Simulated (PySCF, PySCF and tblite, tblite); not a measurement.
# C6H9Cl: conformers and averaged spectra, part 3 of 4

PySCF and tblite. Atoms count from 0. Earlier steps stand in the parts before.

### 7 Shieldings, conformer 2: PBE0/pcSseg-1

What the job is given:

```
{"job": {"xc": "PBE0", "basis": "pcSseg-1", "kind": "nmr", "pop": false}, "charge": 0, "multiplicity": 1}
C     -1.276494    -0.896160    -0.643140
C     -0.565773    -0.027238     0.398486
C     -1.061415     1.416529     0.364519
Cl    -2.767227     1.522240     0.874359
C      0.888478    -0.046506     0.163669
C      2.029659     0.529981    -0.066722
C      2.062955    -0.971145     0.013109
H     -0.914284    -1.919241    -0.585274
H     -2.348385    -0.891378    -0.464440
H     -1.086306    -0.515655    -1.644538
H     -0.761585    -0.447112     1.393843
H     -1.002288     1.824414    -0.644518
H     -0.487674     2.041744     1.048558
H      2.624058     1.396633    -0.214442
H      2.482179    -1.453885     0.889949
H      2.176503    -1.554277    -0.894830
```

The program printed:

```text
coarse grid: 13720 points
cycle   1  E = -693.6023767594  dE =  9.061e-01  |g| = 3.655e-01  |ddm| = 3.582e+00
cycle   2  E = -693.6041004173  dE = -1.724e-03  |g| = 3.778e-01  |ddm| = 7.609e-01
cycle   3  E = -693.6393458854  dE = -3.525e-02  |g| = 4.851e-02  |ddm| = 4.053e-01
cycle   4  E = -693.6397322511  dE = -3.864e-04  |g| = 2.736e-02  |ddm| = 6.906e-02
cycle   5  E = -693.6399026592  dE = -1.704e-04  |g| = 9.190e-03  |ddm| = 3.709e-02
cycle   6  E = -693.6399212803  dE = -1.862e-05  |g| = 3.028e-03  |ddm| = 1.157e-02
cycle   7  E = -693.6399233833  dE = -2.103e-06  |g| = 7.828e-04  |ddm| = 3.919e-03
final grid: 127344 points
cycle   8  E = -693.6819262086  dE = -4.079e-05  |g| = 8.266e-03  |ddm| = 3.425e-02
cycle   9  E = -693.6819211731  dE =  5.035e-06  |g| = 9.255e-03  |ddm| = 1.800e-02
cycle  10  E = -693.6819431613  dE = -2.199e-05  |g| = 1.340e-03  |ddm| = 1.052e-02
cycle  11  E = -693.6819435253  dE = -3.640e-07  |g| = 4.347e-04  |ddm| = 1.848e-03
cycle  12  E = -693.6819435682  dE = -4.284e-08  |g| = 1.223e-04  |ddm| = 5.337e-04
cycle  13  E = -693.6819435715  dE = -3.304e-09  |g| = 3.451e-05  |ddm| = 1.395e-04
cycle  14  E = -693.6819435717  dE = -2.835e-10  |g| = 6.460e-06  |ddm| = 3.398e-05
converged SCF energy = -693.6819435717

GIAO shielding tensors (ppm)
atom      isotropic    diamagn.    paramagn.     s11        s22        s33       span
  0 C      169.497     246.834     -77.337    153.447    168.269    186.775     33.328
  1 C      146.701     243.817     -97.116    128.649    145.679    165.775     37.127
  2 C      132.458     245.346    -112.887    102.153    134.901    160.321     58.169
  3 Cl     874.073    1145.376    -271.303    704.860    834.337   1083.022    378.162
  4 C       54.971     255.239    -200.267    -89.978     91.208    163.684    253.662
  5 C       79.914     256.358    -176.444    -56.282    114.854    181.169    237.451
  6 C      179.246     250.471     -71.225    142.184    150.103    245.450    103.266
  7 H       30.085      29.813       0.272     25.355     27.943     36.958     11.604
  8 H       29.652      29.012       0.641     23.910     30.343     34.704     10.794
  9 H       31.335      30.094       1.241     28.071     28.482     37.451      9.379
 10 H       28.967      29.934      -0.967     25.352     27.614     33.934      8.583
 11 H       28.308      29.420      -1.112     22.878     28.654     33.391     10.514
 12 H       27.671      29.275      -1.604     20.713     29.020     33.280     12.567
 13 H       25.060      33.221      -8.161     20.775     24.683     29.724      8.949
 14 H       30.744      30.467       0.277     25.115     27.306     39.813     14.697
 15 H       30.710      30.734      -0.024     25.203     27.819     39.109     13.906
```

Run time: 19 s. Hardware: 1 thread of Arm Neoverse V1, shared host; peak memory 0.78 GiB.

In short: HOMO -7.16 eV, LUMO 0.15 eV; dipole 1.45 D.

### 8 Shieldings, conformer 3: PBE0/pcSseg-1

What the job is given:

```
{"job": {"xc": "PBE0", "basis": "pcSseg-1", "kind": "nmr", "pop": false}, "charge": 0, "multiplicity": 1}
C      1.076044    -0.885336    -1.026548
C      0.740549     0.243182    -0.047323
C      0.917987    -0.214116     1.401359
Cl     2.627531    -0.572455     1.758742
C     -0.661738     0.659554    -0.231374
C     -1.577717     1.498608    -0.610797
C     -2.079201     0.189622    -0.066045
H      2.097590    -1.221812    -0.870558
H      0.401908    -1.725790    -0.876415
H      0.974074    -0.535266    -2.050680
H      1.399875     1.097733    -0.237610
H      0.351676    -1.126046     1.591693
H      0.608786     0.566012     2.097583
H     -1.875401     2.430814    -1.021338
H     -2.485910    -0.552046    -0.745540
H     -2.523651     0.156286     0.923440
```

The program printed:

```text
coarse grid: 13720 points
cycle   1  E = -693.6015393888  dE =  9.062e-01  |g| = 3.655e-01  |ddm| = 3.555e+00
cycle   2  E = -693.6034557350  dE = -1.916e-03  |g| = 3.762e-01  |ddm| = 7.561e-01
cycle   3  E = -693.6383833546  dE = -3.493e-02  |g| = 4.746e-02  |ddm| = 4.008e-01
cycle   4  E = -693.6387191826  dE = -3.358e-04  |g| = 2.966e-02  |ddm| = 7.053e-02
cycle   5  E = -693.6389176625  dE = -1.985e-04  |g| = 1.019e-02  |ddm| = 3.908e-02
cycle   6  E = -693.6389410506  dE = -2.339e-05  |g| = 2.720e-03  |ddm| = 1.192e-02
cycle   7  E = -693.6389427427  dE = -1.692e-06  |g| = 7.182e-04  |ddm| = 3.401e-03
final grid: 127344 points
cycle   8  E = -693.6810396705  dE = -4.160e-05  |g| = 8.309e-03  |ddm| = 5.164e-02
cycle   9  E = -693.6810339152  dE =  5.755e-06  |g| = 9.454e-03  |ddm| = 1.839e-02
cycle  10  E = -693.6810566844  dE = -2.277e-05  |g| = 1.539e-03  |ddm| = 1.064e-02
cycle  11  E = -693.6810571838  dE = -4.995e-07  |g| = 4.839e-04  |ddm| = 2.118e-03
cycle  12  E = -693.6810572372  dE = -5.335e-08  |g| = 1.089e-04  |ddm| = 5.512e-04
cycle  13  E = -693.6810572398  dE = -2.620e-09  |g| = 3.350e-05  |ddm| = 1.293e-04
cycle  14  E = -693.6810572400  dE = -2.599e-10  |g| = 5.575e-06  |ddm| = 3.222e-05
converged SCF energy = -693.6810572400

GIAO shielding tensors (ppm)
atom      isotropic    diamagn.    paramagn.     s11        s22        s33       span
  0 C      170.097     246.732     -76.635    154.179    168.446    187.667     33.488
  1 C      148.507     243.343     -94.836    131.993    148.309    165.218     33.225
  2 C      132.961     245.388    -112.427    105.359    136.089    157.436     52.077
  3 Cl     882.546    1145.490    -262.945    727.702    839.168   1080.767    353.065
  4 C       57.003     254.933    -197.930    -92.827     96.555    167.280    260.107
  5 C       79.206     256.454    -177.248    -56.140    112.701    181.056    237.196
  6 C      181.409     249.318     -67.908    145.181    151.827    247.219    102.038
  7 H       29.657      29.130       0.526     24.021     30.226     34.722     10.701
  8 H       30.723      30.043       0.680     26.994     28.620     36.555      9.561
  9 H       30.860      29.492       1.368     26.231     28.251     38.099     11.868
 10 H       28.717      30.232      -1.515     24.856     28.429     32.865      8.009
 11 H       28.132      29.328      -1.196     22.296     28.247     33.851     11.555
 12 H       28.146      29.008      -0.862     21.317     29.560     33.559     12.242
 13 H       24.959      33.264      -8.306     20.935     24.919     29.022      8.087
 14 H       30.799      30.482       0.317     25.391     27.535     39.470     14.079
 15 H       30.870      30.556       0.314     25.416     27.736     39.458     14.042
```

Run time: 19 s. Hardware: 1 thread of Arm Neoverse V1, shared host; peak memory 0.79 GiB.

Key values: HOMO -7.15 eV, LUMO -0.05 eV; dipole 1.55 D.

### 9 Shieldings, conformer 4: PBE0/pcSseg-1

What the job is given:

```
{"job": {"xc": "PBE0", "basis": "pcSseg-1", "kind": "nmr", "pop": false}, "charge": 0, "multiplicity": 1}
C     -0.909669    -1.274892    -0.778980
C     -0.596149    -0.252934     0.320772
C     -1.556366     0.930224     0.226218
Cl    -1.316312     2.048163     1.593716
C      0.801107     0.197743     0.204315
C      1.701992     1.110071    -0.001247
C      2.224313    -0.277319     0.251207
H     -0.212950    -2.106827    -0.719702
H     -1.921341    -1.656990    -0.667112
H     -0.816479    -0.814266    -1.759899
H     -0.722449    -0.739132     1.296709
H     -2.594160     0.599082     0.265211
H     -1.380665     1.501439    -0.685358
H      1.983478     2.115770    -0.189268
H      2.681931    -0.514447     1.206297
H      2.626119    -0.856741    -0.574290
```

The program printed:

```text
coarse grid: 13720 points
cycle   1  E = -693.6001282778  dE =  9.081e-01  |g| = 3.672e-01  |ddm| = 3.561e+00
cycle   2  E = -693.6020953823  dE = -1.967e-03  |g| = 3.796e-01  |ddm| = 8.253e-01
cycle   3  E = -693.6380096120  dE = -3.591e-02  |g| = 4.931e-02  |ddm| = 4.381e-01
cycle   4  E = -693.6383937070  dE = -3.841e-04  |g| = 2.912e-02  |ddm| = 6.993e-02
cycle   5  E = -693.6385867153  dE = -1.930e-04  |g| = 9.507e-03  |ddm| = 3.669e-02
cycle   6  E = -693.6386067861  dE = -2.007e-05  |g| = 3.039e-03  |ddm| = 1.128e-02
cycle   7  E = -693.6386088926  dE = -2.107e-06  |g| = 7.922e-04  |ddm| = 3.849e-03
final grid: 127344 points
cycle   8  E = -693.6807175692  dE = -4.145e-05  |g| = 8.238e-03  |ddm| = 3.874e-02
cycle   9  E = -693.6807122830  dE =  5.286e-06  |g| = 9.286e-03  |ddm| = 1.802e-02
cycle  10  E = -693.6807344748  dE = -2.219e-05  |g| = 1.404e-03  |ddm| = 1.016e-02
cycle  11  E = -693.6807348852  dE = -4.104e-07  |g| = 4.518e-04  |ddm| = 1.851e-03
cycle  12  E = -693.6807349313  dE = -4.615e-08  |g| = 1.252e-04  |ddm| = 5.591e-04
cycle  13  E = -693.6807349349  dE = -3.543e-09  |g| = 3.313e-05  |ddm| = 1.416e-04
cycle  14  E = -693.6807349351  dE = -2.517e-10  |g| = 6.537e-06  |ddm| = 3.232e-05
converged SCF energy = -693.6807349351

GIAO shielding tensors (ppm)
atom      isotropic    diamagn.    paramagn.     s11        s22        s33       span
  0 C      168.921     246.644     -77.723    158.184    160.047    188.532     30.348
  1 C      145.364     243.013     -97.650    128.771    148.655    158.665     29.895
  2 C      132.428     246.220    -113.792    102.101    133.874    161.308     59.208
  3 Cl     857.703    1146.301    -288.598    681.132    815.837   1076.141    395.009
  4 C       55.443     255.918    -200.476    -89.446     92.709    163.064    252.510
  5 C       78.345     255.815    -177.469    -57.151    111.860    180.327    237.478
  6 C      179.086     250.451     -71.365    143.585    149.243    244.429    100.844
  7 H       29.937      29.593       0.344     24.928     28.127     36.754     11.826
  8 H       30.599      29.358       1.241     26.089     28.310     37.397     11.309
  9 H       31.163      29.997       1.166     27.291     29.129     37.067      9.777
 10 H       28.811      29.865      -1.054     25.027     28.037     33.368      8.341
 11 H       28.045      29.138      -1.093     21.360     28.900     33.873     12.513
 12 H       28.092      29.741      -1.649     23.577     27.983     32.716      9.139
 13 H       24.931      32.891      -7.960     20.473     24.477     29.842      9.369
 14 H       30.733      30.410       0.323     24.861     27.575     39.763     14.902
 15 H       30.668      30.747      -0.079     25.042     27.717     39.245     14.203
```

It took 19 s on 1 thread of Arm Neoverse V1, shared host; peak memory 0.79 GiB.

Key values: HOMO -6.96 eV, LUMO 0.28 eV; dipole 2.16 D.

### 10 Shieldings, conformer 5: PBE0/pcSseg-1

What the job is given:

```
{"job": {"xc": "PBE0", "basis": "pcSseg-1", "kind": "nmr", "pop": false}, "charge": 0, "multiplicity": 1}
C     -1.308093    -1.022378     0.653883
C     -0.673052     0.330677     0.313218
C     -1.086105     0.744958    -1.099129
Cl    -0.450441     2.365051    -1.492532
C      0.794875     0.227367     0.391734
C      1.951622     0.534021     0.894866
C      1.974413    -0.460533    -0.233346
H     -0.963101    -1.785036    -0.040401
H     -1.029199    -1.320044     1.661390
H     -2.392020    -0.959550     0.595985
H     -1.019788     1.088225     1.025316
H     -2.170660     0.797452    -1.192319
H     -0.679951     0.055548    -1.839607
H      2.555861     1.071458     1.581934
H      2.164528    -1.507882    -0.019527
H      2.323511    -0.150391    -1.212876
```

The program printed:

```text
coarse grid: 13720 points
cycle   1  E = -693.6000214369  dE =  9.058e-01  |g| = 3.685e-01  |ddm| = 3.538e+00
cycle   2  E = -693.6016663995  dE = -1.645e-03  |g| = 3.821e-01  |ddm| = 8.427e-01
cycle   3  E = -693.6380959693  dE = -3.643e-02  |g| = 4.869e-02  |ddm| = 4.464e-01
cycle   4  E = -693.6384579415  dE = -3.620e-04  |g| = 2.996e-02  |ddm| = 7.071e-02
cycle   5  E = -693.6386600633  dE = -2.021e-04  |g| = 1.022e-02  |ddm| = 3.809e-02
cycle   6  E = -693.6386834004  dE = -2.334e-05  |g| = 2.927e-03  |ddm| = 1.165e-02
cycle   7  E = -693.6386853652  dE = -1.965e-06  |g| = 7.245e-04  |ddm| = 3.346e-03
final grid: 127344 points
cycle   8  E = -693.6807792436  dE = -4.179e-05  |g| = 8.264e-03  |ddm| = 3.732e-02
cycle   9  E = -693.6807734381  dE =  5.805e-06  |g| = 9.423e-03  |ddm| = 1.733e-02
cycle  10  E = -693.6807959814  dE = -2.254e-05  |g| = 1.659e-03  |ddm| = 1.013e-02
cycle  11  E = -693.6807965791  dE = -5.977e-07  |g| = 4.784e-04  |ddm| = 2.190e-03
cycle  12  E = -693.6807966309  dE = -5.182e-08  |g| = 1.117e-04  |ddm| = 5.186e-04
cycle  13  E = -693.6807966337  dE = -2.800e-09  |g| = 3.149e-05  |ddm| = 1.387e-04
cycle  14  E = -693.6807966339  dE = -2.335e-10  |g| = 6.097e-06  |ddm| = 3.115e-05
converged SCF energy = -693.6807966339

GIAO shielding tensors (ppm)
atom      isotropic    diamagn.    paramagn.     s11        s22        s33       span
  0 C      169.281     246.628     -77.347    153.953    164.393    189.498     35.545
  1 C      147.390     242.617     -95.227    134.734    139.090    168.347     33.614
  2 C      134.274     246.609    -112.335    102.345    134.166    166.312     63.967
  3 Cl     855.908    1146.084    -290.176    685.595    801.630   1080.500    394.905
  4 C       56.628     255.599    -198.971    -91.327     98.234    162.977    254.303
  5 C       76.384     256.114    -179.730    -65.883    115.411    179.624    245.506
  6 C      181.959     249.275     -67.316    145.826    152.199    247.851    102.024
  7 H       30.506      30.031       0.475     26.344     29.080     36.095      9.751
  8 H       30.622      29.278       1.345     25.850     28.111     37.906     12.057
  9 H       30.621      29.435       1.186     26.108     28.277     37.478     11.370
 10 H       28.556      30.215      -1.659     26.229     27.145     32.293      6.064
 11 H       28.137      29.444      -1.307     21.765     28.924     33.722     11.957
 12 H       28.093      29.610      -1.518     23.359     28.103     32.816      9.457
 13 H       24.855      33.112      -8.257     20.452     24.918     29.196      8.744
 14 H       30.767      30.456       0.311     25.174     27.256     39.870     14.695
 15 H       30.713      30.269       0.444     24.801     28.362     38.976     14.174
```

It took 19 s on 1 thread of Arm Neoverse V1, shared host; peak memory 0.79 GiB.

In short: HOMO -7.00 eV, LUMO 0.29 eV; dipole 2.21 D.

### 11 Shieldings, conformer 6: PBE0/pcSseg-1

What the job is given:

```
{"job": {"xc": "PBE0", "basis": "pcSseg-1", "kind": "nmr", "pop": false}, "charge": 0, "multiplicity": 1}
C     -1.617791    -0.895070     0.204825
C     -0.512179     0.115077     0.508087
C     -0.809238     1.488911    -0.096997
Cl    -0.867009     1.406870    -1.879340
C      0.794992    -0.367223     0.029342
C      1.565445    -1.261569    -0.510949
C      2.231537     0.035014    -0.141532
H     -1.374517    -1.857170     0.647746
H     -2.567726    -0.552030     0.608619
H     -1.719443    -1.024885    -0.869389
H     -0.445327     0.264536     1.595870
H     -0.024420     2.201828     0.155911
H     -1.777688     1.863003     0.234251
H      1.725088    -2.221630    -0.933730
H      2.504828     0.737817    -0.921594
H      2.885850     0.075465     0.724040
```

The program printed:

```text
coarse grid: 13720 points
cycle   1  E = -693.5983760609  dE =  9.134e-01  |g| = 3.788e-01  |ddm| = 3.546e+00
cycle   2  E = -693.5979658568  dE =  4.102e-04  |g| = 4.016e-01  |ddm| = 9.134e-01
cycle   3  E = -693.6384387430  dE = -4.047e-02  |g| = 5.377e-02  |ddm| = 5.112e-01
cycle   4  E = -693.6387812272  dE = -3.425e-04  |g| = 3.934e-02  |ddm| = 8.949e-02
cycle   5  E = -693.6391496958  dE = -3.685e-04  |g| = 9.252e-03  |ddm| = 4.411e-02
cycle   6  E = -693.6391680344  dE = -1.834e-05  |g| = 2.927e-03  |ddm| = 9.159e-03
cycle   7  E = -693.6391700426  dE = -2.008e-06  |g| = 6.126e-04  |ddm| = 3.283e-03
final grid: 127344 points
cycle   8  E = -693.6812996556  dE = -3.995e-05  |g| = 8.221e-03  |ddm| = 3.419e-02
cycle   9  E = -693.6812944535  dE =  5.202e-06  |g| = 9.262e-03  |ddm| = 1.693e-02
cycle  10  E = -693.6813161531  dE = -2.170e-05  |g| = 1.546e-03  |ddm| = 9.563e-03
cycle  11  E = -693.6813166598  dE = -5.068e-07  |g| = 4.766e-04  |ddm| = 2.003e-03
cycle  12  E = -693.6813167124  dE = -5.259e-08  |g| = 1.016e-04  |ddm| = 5.498e-04
cycle  13  E = -693.6813167147  dE = -2.243e-09  |g| = 3.267e-05  |ddm| = 1.216e-04
cycle  14  E = -693.6813167149  dE = -2.581e-10  |g| = 4.649e-06  |ddm| = 3.382e-05
converged SCF energy = -693.6813167149

GIAO shielding tensors (ppm)
atom      isotropic    diamagn.    paramagn.     s11        s22        s33       span
  0 C      169.667     246.300     -76.633    152.423    167.766    188.810     36.387
  1 C      148.591     242.419     -93.828    132.156    149.545    164.072     31.916
  2 C      132.524     246.924    -114.399    103.600    138.369    155.604     52.004
  3 Cl     902.622    1146.833    -244.211    772.376    851.153   1084.336    311.960
  4 C       55.633     255.988    -200.355    -85.342     91.758    160.482    245.824
  5 C       75.204     255.620    -180.416    -70.198    114.349    181.461    251.659
  6 C      179.008     250.552     -71.544    143.216    150.711    243.098     99.882
  7 H       30.246      29.514       0.732     25.417     28.465     36.857     11.440
  8 H       30.773      29.229       1.544     26.015     27.996     38.307     12.292
  9 H       29.702      29.513       0.189     25.449     30.313     33.345      7.895
 10 H       28.816      29.963      -1.147     24.825     25.988     35.634     10.809
 11 H       27.493      29.584      -2.090     22.359     26.381     33.740     11.381
 12 H       28.119      29.450      -1.330     22.754     27.022     34.581     11.827
 13 H       24.824      32.981      -8.157     20.082     24.722     29.667      9.585
 14 H       30.606      30.628      -0.022     24.673     28.838     38.306     13.633
 15 H       30.744      30.463       0.281     25.022     27.011     40.201     15.179
```

Wall time 19 s (1 thread of Arm Neoverse V1, shared host); peak memory 0.79 GiB.

In short: HOMO -7.00 eV, LUMO 0.20 eV; dipole 2.09 D.

### 12 Shieldings, conformer 7: PBE0/pcSseg-1

What the job is given:

```
{"job": {"xc": "PBE0", "basis": "pcSseg-1", "kind": "nmr", "pop": false}, "charge": 0, "multiplicity": 1}
C     -1.515895    -0.453601    -0.653391
C     -0.584132     0.011277     0.470007
C     -0.761061     1.497192     0.778270
Cl    -0.318843     2.506046    -0.623287
C      0.814953    -0.292896     0.124285
C      2.050359     0.045988    -0.087407
C      1.731871    -1.410716    -0.280084
H     -2.555100    -0.299891    -0.372205
H     -1.312310     0.107350    -1.562083
H     -1.358603    -1.510153    -0.854532
H     -0.840776    -0.540730     1.385887
H     -0.112047     1.803995     1.598469
H     -1.799834     1.726329     1.016691
H      2.822378     0.772623    -0.130313
H      2.057110    -2.133889     0.461571
H      1.674331    -1.819980    -1.283287
```

The program printed:

```text
coarse grid: 13720 points
cycle   1  E = -693.5983189248  dE =  9.160e-01  |g| = 3.742e-01  |ddm| = 3.552e+00
cycle   2  E = -693.5984803043  dE = -1.614e-04  |g| = 3.949e-01  |ddm| = 8.550e-01
cycle   3  E = -693.6376127154  dE = -3.913e-02  |g| = 4.962e-02  |ddm| = 4.656e-01
cycle   4  E = -693.6379671851  dE = -3.545e-04  |g| = 3.148e-02  |ddm| = 7.108e-02
cycle   5  E = -693.6381955465  dE = -2.284e-04  |g| = 9.745e-03  |ddm| = 3.827e-02
cycle   6  E = -693.6382160650  dE = -2.052e-05  |g| = 3.225e-03  |ddm| = 1.155e-02
cycle   7  E = -693.6382185178  dE = -2.453e-06  |g| = 6.684e-04  |ddm| = 3.925e-03
final grid: 127344 points
cycle   8  E = -693.6804599975  dE = -3.867e-05  |g| = 8.052e-03  |ddm| = 3.567e-02
cycle   9  E = -693.6804554770  dE =  4.521e-06  |g| = 8.961e-03  |ddm| = 1.690e-02
cycle  10  E = -693.6804759598  dE = -2.048e-05  |g| = 1.269e-03  |ddm| = 9.425e-03
cycle  11  E = -693.6804762828  dE = -3.230e-07  |g| = 4.500e-04  |ddm| = 1.706e-03
cycle  12  E = -693.6804763298  dE = -4.702e-08  |g| = 1.079e-04  |ddm| = 5.263e-04
cycle  13  E = -693.6804763324  dE = -2.548e-09  |g| = 3.253e-05  |ddm| = 1.243e-04
cycle  14  E = -693.6804763326  dE = -2.506e-10  |g| = 5.041e-06  |ddm| = 3.268e-05
converged SCF energy = -693.6804763326

GIAO shielding tensors (ppm)
atom      isotropic    diamagn.    paramagn.     s11        s22        s33       span
  0 C      170.792     246.636     -75.844    156.924    167.459    187.993     31.069
  1 C      148.426     242.409     -93.983    137.536    149.301    158.441     20.904
  2 C      131.504     246.259    -114.755    102.716    138.175    153.621     50.905
  3 Cl     902.660    1147.014    -244.355    777.082    860.992   1069.905    292.823
  4 C       56.937     256.093    -199.155    -87.106     93.790    164.129    251.235
  5 C       77.215     255.545    -178.331    -58.515    111.608    178.552    237.067
  6 C      179.437     250.198     -70.761    143.561    149.406    245.344    101.784
  7 H       30.777      29.401       1.376     26.252     27.996     38.082     11.830
  8 H       30.127      29.354       0.774     25.235     30.900     34.247      9.011
  9 H       30.134      29.656       0.478     24.952     28.518     36.933     11.981
 10 H       28.801      29.903      -1.101     24.958     25.934     35.512     10.554
 11 H       27.581      29.374      -1.794     22.416     26.533     33.793     11.378
 12 H       28.033      29.140      -1.107     22.254     27.046     34.799     12.545
 13 H       24.901      32.906      -8.005     20.440     24.281     29.983      9.543
 14 H       30.792      30.410       0.383     24.947     27.287     40.143     15.196
 15 H       30.715      30.645       0.070     25.098     28.037     39.010     13.912
```

Wall time 19 s (1 thread of Arm Neoverse V1, shared host); peak memory 0.79 GiB.

Key values: HOMO -6.94 eV, LUMO 0.25 eV; dipole 1.93 D.

(Part 3 of 4 ends here.)
